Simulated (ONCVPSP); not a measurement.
# Silicon: generating and testing an ONCV potential

Do these settings give a usable potential? It is generated, then checked for transferability, scattering, ghosts and hardness.

Program: ONCVPSP 4.0.1.1 (patched build). Reference atom: LDA (Perdew-Wang 92), scalar-relativistic, spherical and spin-unpolarised. All values are calculated.

**1. Starting point**

Typed settings, in words:

| Quantity | Value |
| --- | --- |
| element | silicon (Si, Z = 14) |
| type | optimised norm-conserving Vanderbilt (ONCV) |
| frozen core | [He] |
| valence charge | 12 |
| reference configuration | 2s2 2p6 3s2 3p2 |
| partial waves | 2s+3s: rc 1.05 bohr, ncon 5, nbas 8, qcut 13.6 1/bohr, 2 projectors; 2p+3p: rc 1.10 bohr, ncon 3, nbas 8, qcut 13.6 1/bohr, 2 projectors; d scattering state at 0.43 Ha: rc 1.00 bohr, ncon 4, nbas 9, qcut 11.1 1/bohr, 2 projectors, debl 2.2 Ha |
| local potential | polynomial inside 0.65 bohr (lpopt 5, dvloc0 2 Ha) |
| core correction | Teter function, fcfact 5.5, rcfact 1.1 |

The outer shells as boxes (Hund's rule for the drawing; the calculation is spin-unpolarised):

```
[He] core
2s [↑↓]
2p [↑↓][↑↓][↑↓]
3s [↑↓]
3p [↑ ][↑ ][  ]
```

The nodes and maxima of the atom's own shells, from an earlier all-electron run, set the scale for the radii.

All-electron outer shells of the reference configuration (LDA (PZ), scalar-relativistic, ld1.x):

```json
{"shell": "1s", "level (eV)": "-1778.47", "outermost node (bohr)": "–", "outermost maximum (bohr)": "0.07"}
{"shell": "2s", "level (eV)": "-138.73", "outermost node (bohr)": "0.15", "outermost maximum (bohr)": "0.45"}
{"shell": "2p", "level (eV)": "-95.60", "outermost node (bohr)": "–", "outermost maximum (bohr)": "0.39"}
{"shell": "3s", "level (eV)": "-10.88", "outermost node (bohr)": "0.72", "outermost maximum (bohr)": "1.77"}
{"shell": "3p", "level (eV)": "-4.17", "outermost node (bohr)": "0.72", "outermost maximum (bohr)": "2.14"}
```

**2. The generation run**

Si.dat

```
# ATOM AND REFERENCE CONFIGURATION
# atsym  z   nc   nv     iexc    psfile
  Si 14.00    1    4  -001012      upf
#
#   n    l    f
    1    0    2.00
    2    0    2.00
    2    1    6.00
    3    0    2.00
    3    1    2.00
#
# PSEUDOPOTENTIAL AND OPTIMIZATION
# lmax
    2
#
#   l,   rc,      ep,       ncon, nbas, qcut
    0    1.05    0.00    5    8   13.60
    1    1.10    0.00    3    8   13.60
    2    1.00    0.43    4    9   11.10
#
# LOCAL POTENTIAL
# lloc, lpopt,  rc(5),   dvloc0
    4    5    0.65    2.00
#
# VANDERBILT-KLEINMAN-BYLANDER PROJECTORs
# l, nproj, debl
    0    2    3.60
    1    2    1.20
    2    2    2.20
#
# MODEL CORE CHARGE
# icmod, fcfact, rcfact
    3    5.50    1.10
#
# LOG DERIVATIVE ANALYSIS
# epsh1, epsh2, depsh
   -7.00    5.00    0.04
#
# OUTPUT GRID
# rlmax, drl
    6.00    0.01
#
# TEST CONFIGURATIONS
# ncnf
    4
# nvcnf
#   n    l    f
    4
    2    0    2.00
    2    1    6.00
    3    0    2.00
    3    1    1.00
#
    4
    2    0    2.00
    2    1    6.00
    3    0    2.00
    3    1    0.00
#
    4
    2    0    2.00
    2    1    6.00
    3    0    1.00
    3    1    0.00
#
    4
    2    0    2.00
    2    1    6.00
    3    0    2.00
    3    1    1.50
#
```

Command:

```sh
$ oncvpsp.x < Si.dat > Si.out
```

Output in Si.out (without the consistency checks and plot data):

```text
ONCVPSP  (Optimized Norm-Conservinng Vanderbilt PSeudopotential)
scalar-relativistic version 4.0.1.1, modified

#   n    l    f        energy (Ha)
    1    0    2.00    -6.5357271E+01
    2    0    2.00    -5.0987344E+00
    2    1    6.00    -3.5135690E+00
    3    0    2.00    -3.9979966E-01
    3    1    2.00    -1.5298098E-01

Reference configufation results
  iterations    24
  all-electron total energy (Ha)   -2.88821565D+02

Begin loop to  construct optimized pseudo wave functions
and semi-local pseudopoentials for all angular momenta

Calculating optimized projector #   1

 for l=   0

    Fraction of norm inside rc  0.953974
    Optimizing pswf for qcut=  13.60 a_B^-1,  ecut=  92.45 Ha
    Residual kinetic energy error=  6.07D-07 Ha

    Energy error per electron        Cutoff
         Ha          eV             Ha
         0.01000     0.27211       22.57
         0.00100     0.02721       49.00
         0.00010     0.00272       67.67
         0.00001     0.00027       79.74

Calculating optimized projector #   2

 for l=   0

    Fraction of norm inside rc  0.057383
    Optimizing pswf for qcut=  13.60 a_B^-1,  ecut=  92.45 Ha
    Residual kinetic energy error=  4.61D-07 Ha

    Energy error per electron        Cutoff
         Ha          eV             Ha
         0.01000     0.27211       17.02
         0.00100     0.02721       25.53
         0.00010     0.00272       61.06
         0.00001     0.00027       76.77

Calculating optimized projector #   1

 for l=   1

    Fraction of norm inside rc  0.958026
    Optimizing pswf for qcut=  13.61 a_B^-1,  ecut=  92.60 Ha
    Residual kinetic energy error=  8.15D-07 Ha

    Energy error per electron        Cutoff
         Ha          eV             Ha
         0.01000     0.27211       57.87
         0.00100     0.02721       68.92
         0.00010     0.00272       77.91
         0.00001     0.00027       84.82

Calculating optimized projector #   2

 for l=   1

    Fraction of norm inside rc  0.037325
    Optimizing pswf for qcut=  13.61 a_B^-1,  ecut=  92.60 Ha
    Residual kinetic energy error=  4.71D-07 Ha

    Energy error per electron        Cutoff
         Ha          eV             Ha
         0.01000     0.27211       46.16
         0.00100     0.02721       61.67
         0.00010     0.00272       73.15
         0.00001     0.00027       82.22

   Wellstate for l =  2  n =  3
     eigenvalue =   0.4300
     asymptotic potential =   0.9300
     half-point radius =  3.4040

   Wellstate for l =  2  n =  4
     eigenvalue =   2.6300
     asymptotic potential =   3.1300
     half-point radius =  2.4377

Calculating optimized projector #   1

 for l=   2

    Fraction of norm inside rc  0.036393
    Optimizing pswf for qcut=  11.09 a_B^-1,  ecut=  61.44 Ha
    Residual kinetic energy error=  5.81D-06 Ha

    Energy error per electron        Cutoff
         Ha          eV             Ha
         0.01000     0.27211       16.26
         0.00100     0.02721       32.47
         0.00010     0.00272       46.64
         0.00001     0.00027       58.40

Calculating optimized projector #   2

 for l=   2

    Fraction of norm inside rc  0.124184
    Optimizing pswf for qcut=  11.09 a_B^-1,  ecut=  61.44 Ha
    Residual kinetic energy error=  6.01D-05 Ha

    Energy error per electron        Cutoff
         Ha          eV             Ha
         0.01000     0.27211       31.35
         0.00100     0.02721       46.75
         0.00010     0.00272       58.93
         0.00001     0.00027       93.88

Construct Vanderbilt / Kleinmman-Bylander projectors

B matrix Hermiticity error, ll=   0
   1   2    4.9827E-04

  Orthonormal projector coefficients  1.0630E+01  1.3063E+00

B matrix Hermiticity error, ll=   1
   1   2    2.4281E-04

  Orthonormal projector coefficients -9.2283E+00 -3.1104E+00

B matrix Hermiticity error, ll=   2
   1   2    4.0608E-05

  Orthonormal projector coefficients -5.2432E+00 -1.1975E+00

Model core correction analysis
  based on d2Exc/dn_idn_j

d2excae - all-electron derivatives

   -8.054987D-02   -7.470710D-02   -5.733171D-03   -2.965964D-03
   -7.470777D-02   -8.080215D-02   -6.033008D-03   -3.668767D-03
   -5.733177D-03   -6.032921D-03   -3.435630D-02   -2.709418D-02
   -2.966058D-03   -3.668871D-03   -2.709553D-02   -2.627966D-02

d2excps - pseudofunction derivatives with no core correction

   -8.486565D-02   -7.855257D-02   -6.498901D-03   -3.511663D-03
   -7.855308D-02   -7.968761D-02   -6.014724D-03   -3.560610D-03
   -6.499211D-03   -6.014636D-03   -3.443012D-02   -2.712028D-02
   -3.511845D-03   -3.560723D-03   -2.712162D-02   -2.627659D-02

rms 2nd derivative error    1.789587E-03

rmatch, rhocmatch    0.2003   88.5899

Teter function model core charge with specified parameters

d2excps - pseudofunction derivatives with core correction

   -7.982326D-02   -7.718342D-02   -6.058296D-03   -3.427972D-03
   -7.718331D-02   -7.918243D-02   -5.896744D-03   -3.530198D-03
   -6.058342D-03   -5.896647D-03   -3.439157D-02   -2.711306D-02
   -3.428109D-03   -3.530308D-03   -2.711440D-02   -2.627476D-02

rms 2nd derivative error    1.003987E-03

Pseudoatom total energy  -98.496144

Diagnostic tests using Vanderbilt-Kleinman-Bylander pseudopotentials
  1 or more projectors used as specified by nproj input data

   l    rcore       rmatch      e in        delta e   norm test  slope test

   0   1.0504341   1.0823275  -5.0987344   0.0000218   1.0001679   1.0001505
   0   1.0504341   1.0823275  -0.3997997   0.0000121   1.0000545   1.0000384

   1   1.1019266   1.1353834  -3.5135690  -0.0000154   1.0001577   1.0001566
   1   1.1019266   1.1353834  -0.1529810   0.0000067   1.0000406   1.0000531

   2   1.0013478   1.0317509   0.4300000   0.0000426   1.0001023   1.0001023
   2   1.0013478   1.0317509   2.6300000   0.0000650   1.0001787   1.0001787

 Testing for bound ghosts
   n   l    E NL Schr. Eq   E Basis Diag.   E Cutoff

   1   0       -5.098713       -5.098708    239.14
   2   0       -0.399788       -0.217158    239.14

   2   1       -3.513584       -3.513559    250.35
   3   1       -0.152974        0.095403    250.35

 Testing for highly-localized positive-energy ghosts
       l    <radius>/rc     E Basis Diag.   E Cutoff

Test configuration 0

   n   l     f        eae           eps        diff
   1   0  2.0000  -65.35727083
   2   0  2.0000   -5.09873440   -5.09871257    2.18D-05
   2   1  6.0000   -3.51356899   -3.51358443   -1.54D-05
   3   0  2.0000   -0.39979966   -0.39978760    1.21D-05
   3   1  2.0000   -0.15298098   -0.15297427    6.72D-06

    Total energies and differences
      AE_ref= -2.88821565D+02  AE_tst= -2.88821565D+02  dif=  0.00D+00
      PS_ref= -9.84961445D+01  PS_tst= -9.84961445D+01  dif=  1.42D-14
      PSP excitation error= -1.42D-14

Test configuration 1

   n   l     f        eae           eps        diff
   1   0  2.0000  -65.71359614
   2   0  2.0000   -5.44802722   -5.44767498    3.52D-04
   2   1  6.0000   -3.86347150   -3.86232909    1.14D-03
   3   0  2.0000   -0.70200597   -0.70198591    2.01D-05
   3   1  1.0000   -0.43168027   -0.43163081    4.95D-05

    Total energies and differences
      AE_ref= -2.88821565D+02  AE_tst= -2.88534085D+02  dif=  2.87D-01
      PS_ref= -9.84961445D+01  PS_tst= -9.82086721D+01  dif=  2.87D-01
      PSP excitation error=  7.57D-06

Test configuration 2

   n   l     f        eae           eps        diff
   1   0  2.0000  -66.16404174
   2   0  2.0000   -5.88265798   -5.88186707    7.91D-04
   2   1  6.0000   -4.29934030   -4.29592972    3.41D-03
   3   0  2.0000   -1.05319112   -1.05312232    6.88D-05

    Total energies and differences
      AE_ref= -2.88821565D+02  AE_tst= -2.87942142D+02  dif=  8.79D-01
      PS_ref= -9.84961445D+01  PS_tst= -9.76168156D+01  dif=  8.79D-01
      PSP excitation error=  9.41D-05

Test configuration 3

   n   l     f        eae           eps        diff
   1   0  2.0000  -66.74319790
   2   0  2.0000   -6.43666669   -6.43816930   -1.50D-03
   2   1  6.0000   -4.85429247   -4.85038664    3.91D-03
   3   0  1.0000   -1.45855800   -1.45867270   -1.15D-04

    Total energies and differences
      AE_ref= -2.88821565D+02  AE_tst= -2.86687571D+02  dif=  2.13D+00
      PS_ref= -9.84961445D+01  PS_tst= -9.63621962D+01  dif=  2.13D+00
      PSP excitation error=  4.53D-05

Test configuration 4

   n   l     f        eae           eps        diff
   1   0  2.0000  -65.52264547
   2   0  2.0000   -5.26156034   -5.26138689    1.73D-04
   2   1  6.0000   -3.67662857   -3.67618992    4.39D-04
   3   0  2.0000   -0.54350180   -0.54348839    1.34D-05
   3   1  1.5000   -0.28508832   -0.28506907    1.92D-05

    Total energies and differences
      AE_ref= -2.88821565D+02  AE_tst= -2.88712723D+02  dif=  1.09D-01
      PS_ref= -9.84961445D+01  PS_tst= -9.83873030D+01  dif=  1.09D-01
      PSP excitation error=  5.36D-07
```

Wall time 5.7 s (1 thread of Neoverse-N1, shared host).

All-electron and pseudo partial waves u(r) = r·R(r), from the program's wave files:

```csv
r (bohr),2p AE,2p PS
0.055,0.1816,0.0520
0.110,0.5069,0.1981
0.165,0.8139,0.4152
0.220,1.0479,0.6696
0.275,1.2010,0.9235
0.330,1.2828,1.1431
0.385,1.3077,1.3035
0.440,1.2907,1.3924
0.495,1.2444,1.4096
0.550,1.1787,1.3650
0.605,1.1016,1.2762
0.660,1.0186,1.1613
0.715,0.9338,1.0372
0.770,0.8501,0.9165
0.825,0.7693,0.8067
0.880,0.6928,0.7107
0.935,0.6213,0.6281
0.990,0.5552,0.5569
1.045,0.4946,0.4947
1.100,0.4395,0.4394
1.155,0.3896,0.3896
1.210,0.3447,0.3447
1.265,0.3044,0.3044
1.320,0.2685,0.2684
1.375,0.2364,0.2363
1.430,0.2079,0.2079
```

Densities times 4π (e/bohr³); a dash where the program caps the true core:

```csv
r (bohr),pseudo valence,true core,model core
0.055,48.17,–,399.3
0.165,77.44,226.8,73.91
0.275,100.3,12.58,0.9713
0.385,92.36,0.7313,0.007601
0.495,63.42,0.04417,0.0004045
0.605,34.87,0.002794,4.413e-05
0.715,16.79,0.0001797,0
0.825,7.876,1.193e-05,0
0.935,3.961,7.693e-07,0
1.045,2.258,9.339e-08,0
1.155,1.482,0,0
1.265,1.108,0,0
1.375,0.9132,0,0
```

**3. The configuration tests of the same run**

The tests as a table, with energies relative to 2s2 2p6 3s2 3p2.

```csv
valence configuration,charge,ΔE all-electron (eV),error AE − PS (meV)
2s2 2p6 3s2 3p1,+1,7.823,+0.2
2s2 2p6 3s2 3p0,+2,23.930,+2.6
2s2 2p6 3s1 3p0,+3,58.069,+1.2
2s2 2p6 3s2 3p1.5,+0.5,2.962,0.0
```

**4. Scattering by logarithmic derivatives**

Taken from the files of the generation run. The phase is arctan(r·R′/R) of the radial function R, unwrapped, with energies in Ha. A pole is an energy at which the radial function vanishes at the test radius. The pseudo phase is shifted by a multiple of π to meet the all-electron one at the reference energy. Levels narrower than the energy grid can be missing from the poles. The last column is the largest difference on the grid between −0.5 and +0.5 Ha.

| channel | radius (bohr) | reference (Ha) | poles AE | poles PS | window around the reference with phases within 0.05 rad (Ha) | largest difference near zero (rad) |
| --- | --- | --- | --- | --- | --- | --- |
| s | 1.06 | -0.40 | -4.42 | -4.42 | the whole range | 0.000 |
| p | 1.12 | -0.15 | -3.05 | -3.05 | the whole range | 0.000 |
| d | 1.01 | 0.43 | none | none | the whole range | 0.000 |

Phases (rad) along the scan:

```csv
E (Ha),p AE,p PS,s AE,s PS
-6.96,1.171,1.171,0.847,0.847
-6.32,1.118,1.118,0.405,0.405
-5.68,1.033,1.033,-0.682,-0.682
-5.04,0.865,0.865,-1.339,-1.339
-4.40,0.357,0.357,-1.576,-1.576
-3.76,-0.982,-0.982,-1.699,-1.699
-3.12,-1.541,-1.541,-1.786,-1.786
-2.48,-1.741,-1.741,-1.862,-1.862
-1.84,-1.868,-1.868,-1.939,-1.939
-1.20,-1.985,-1.985,-2.028,-2.027
-0.56,-2.120,-2.120,-2.140,-2.140
0.08,-2.307,-2.307,-2.294,-2.294
0.72,-2.590,-2.590,-2.518,-2.518
1.36,-3.012,-3.011,-2.845,-2.845
2.00,-3.501,-3.499,-3.260,-3.260
2.64,-3.885,-3.883,-3.654,-3.654
3.28,-4.132,-4.129,-3.946,-3.945
3.92,-4.289,-4.286,-4.140,-4.140
4.56,-4.394,-4.391,-4.272,-4.272
```

**5. Convergence and ghost test**

From the same output: the cutoffs (Ha) at which the residual kinetic energy of the hardest occupied pseudo-wave falls to 1 and 0.1 mHa per electron are 69 Ha and 78 Ha.

The program's own ghost test: no bound ghost flagged; no localised positive-energy state flagged.

Cutoff (Ha) at which the first wave of each channel reaches a given error (Ha per electron):

```csv
error,s,p,d
1.0e-02,22.6,57.9,16.3
3.2e-03,26.8,63.9,24.3
1.0e-03,49.0,68.9,32.5
3.2e-04,59.6,73.6,40.0
1.0e-04,67.7,77.9,46.6
3.2e-05,73.9,81.4,52.6
1.0e-05,79.7,84.8,58.4
```

**6. Outcome**

| quantity | value |
| --- | --- |
| cutoffs for 1 and 0.1 mHa per electron, occupied waves | 69 Ha and 78 Ha |
| bound ghosts | none found |
| GHOST(+) flags | none at low energy |
| largest test error (AE − PS) | +2.6 meV, for 2s2 2p6 3s2 3p0 |
| largest phase difference near zero energy, channels read | 0.000 rad |
| rms error of d²Exc/dn², without and with the model core | 1.79 and 1.00 mHa |

In words: By total energies transferability is very good: the largest error is 2.6 meV on 23.9 eV, for 2s2 2p6 3s2 3p0. By its cutoff, 69 Ha for the looser tolerance, it is very hard. The program's ghost test flags no bound state. Near zero energy the phases of the channels with partial waves agree within 0.001 rad. All of this concerns the isolated atom, not yet a solid.
